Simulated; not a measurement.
**C2H2Cl2Si (SMILES C#C[SiH](Cl)Cl) at r2SCAN0/def2-SVP**

What is the vertical singlet–triplet gap of C2H2Cl2Si at r2SCAN0/def2-SVP? 

The results are computed with an electronic-structure code.

63 further runs of the same task are left out: 1 that didn't finish, 62 set aside as unsound or not needed.

**1. Starting point**

The species is C2H2Cl2Si (7 atoms), meant as a singlet with charge 0. As SMILES, `C#C[SiH](Cl)Cl`. The shape is that of a PBE0-D4/def2-TZVP optimisation.

Bond lengths: C1–C2 1.205 Å, C2–Si3 1.807 Å, Si3–Cl4 2.037 Å, Si3–Cl5 2.037 Å, C1–H6 1.066 Å, Si3–H7 1.472 Å. Angles: C1–C2–Si3 179.1°, C2–Si3–Cl4 109.2°, C2–Si3–Cl5 109.2°, Cl4–Si3–Cl5 109.6°, C2–C1–H6 179.8°, C2–Si3–H7 111.4°, Cl4–Si3–H7 108.7°, Cl5–Si3–H7 108.7°.

**2. The energy at r2SCAN0/def2-SVP**

run.yaml

```yaml
crystal:
  periodic: [false, false, false]
  atoms:
    - {symbol: C, position_ang: [0.222100, -0.669300, 1.881600]}
    - {symbol: C, position_ang: [0.127700, -0.285200, 0.743200]}
    - {symbol: Si, position_ang: [0.012700, 0.282700, -0.968900]}
    - {symbol: Cl, position_ang: [-1.510600, -0.698400, -1.899200]}
    - {symbol: Cl, position_ang: [-0.353700, 2.286200, -0.986900]}
    - {symbol: H, position_ang: [0.302500, -1.008200, 2.889500]}
    - {symbol: H, position_ang: [1.260700, 0.024000, -1.705100]}
basis:
  gaussian:
    orbitals: def2-SVP
hamiltonian:
  xc: {name: r2SCAN0}
accuracy: high
output: {orbitals: {seedname: orbitals}}
```

The run is started by

```
$ dft run run.yaml --threads 1 --pin off --max-ram 3480MiB --events-out events.jsonl --progress --plain --runs-dir runs
```

Standard output:

```text
Warning: RAYON_NUM_THREADS=1 ignored (pool sized by the plan → 1); use --threads N
Functional definition: r2SCAN0
  name "r2SCAN0"
  parameter a = 0.25
  parameter k0 = 0.174
  parameter k1 = 0.065
  parameter a1 = 4.9479
  exchange = (1 - a)*r2scan_x(k0 = k0, k1 = k1, a1 = a1) + a*exact_x
  correlation = r2scan_c
1847 factors; integrals over basis functions are off by at most 4.0e-9 eV
mean field evaluation 1: about -35011.3286 eV, gradient 3.3e1 eV
mean field evaluation 2: about -35011.6747 eV, gradient 3.1e1 eV
mean field evaluation 4: about -35014.2366 eV, gradient 3.5e0 eV
mean field evaluation 8: about -35014.4633 eV, gradient 3.3e-1 eV
mean field evaluation 16: about -35014.4636 eV, gradient 1.7e-5 eV
mean field -35014.46359484 eV, -1286.7578034544 hartree, gradient 8.2e-8 eV, S^2 0.000000; 0 other end points of the search recorded, 0 dependent functions left out
reference -35014.46359533 eV, -1286.7578034726 hartree; 31, 31 occupied and 61, 61 virtual orbitals, 1847 factors
Total energy: -35014.46359533 eV, -1286.7578034726 hartree
```

Wall time 20 s (1 thread of Arm Neoverse V2, shared host); peak memory 0.38 GiB.

**3. The triplet**

input.yaml

```yaml
crystal:
  periodic: [false, false, false]
  atoms:
    - {symbol: C, position_ang: [0.222100, -0.669300, 1.881600]}
    - {symbol: C, position_ang: [0.127700, -0.285200, 0.743200]}
    - {symbol: Si, position_ang: [0.012700, 0.282700, -0.968900]}
    - {symbol: Cl, position_ang: [-1.510600, -0.698400, -1.899200]}
    - {symbol: Cl, position_ang: [-0.353700, 2.286200, -0.986900]}
    - {symbol: H, position_ang: [0.302500, -1.008200, 2.889500]}
    - {symbol: H, position_ang: [1.260700, 0.024000, -1.705100]}
basis:
  gaussian:
    orbitals: def2-SVP
magnetization:
  spin_polarized: true
  initial_magnetization: 2
hamiltonian:
  xc: {name: r2SCAN0}
accuracy: high
output: {orbitals: {seedname: orbitals}}
```

The run is started by

```
$ dft run input.yaml --threads 1 --pin off --max-ram 3480MiB --events-out events.jsonl --progress --plain --runs-dir runs
```

Standard output (excerpt; [...] marks lines left out):

```text
Warning: RAYON_NUM_THREADS=1 ignored (pool sized by the plan → 1); use --threads N
[... 8 set-up lines as earlier in the session ...]
1847 factors; integrals over basis functions are off by at most 4.0e-9 eV
mean field evaluation 1: about -34997.3951 eV, gradient 3.7e1 eV
mean field evaluation 2: about -34925.0531 eV, gradient 9.9e1 eV
mean field evaluation 4: about -35008.7803 eV, gradient 8.9e0 eV
mean field evaluation 8: about -35009.5835 eV, gradient 6.0e-1 eV
mean field evaluation 16: about -35009.5865 eV, gradient 2.1e-3 eV
mean field evaluation 32: about -35009.5865 eV, gradient 1.2e-4 eV
mean field -35009.58648733 eV, -1286.5785730595 hartree, gradient 1.3e-8 eV, S^2 2.008617; 4 other end points of the search recorded, 0 dependent functions left out
reference -35009.58648849 eV, -1286.5785731018 hartree; 32, 30 occupied and 60, 62 virtual orbitals, 1847 factors
Total energy: -35009.58648849 eV, -1286.5785731018 hartree
```

Run time: 3 min. Hardware: 1 thread of Arm Neoverse V2, shared host; peak memory 0.69 GiB.

**4. Summary of results**

Level: r2SCAN0/def2-SVP.

| quantity | value |
| --- | --- |
| singlet: total energy | -1286.75780 Eh |
| singlet: HOMO energy | -8.96 eV |
| singlet: LUMO energy | -0.59 eV |
| singlet: HOMO–LUMO gap | 8.37 eV |
| triplet: total energy | -1286.57857 Eh |
| triplet: HOMO energy (highest over α and β) | -4.21 eV |
| triplet: ⟨S²⟩ | 2.009 |
| vertical energy of the triplet above the singlet | 4.877 eV |

In words: At this shape the triplet lies 4.88 eV (471 kJ/mol) above the singlet.
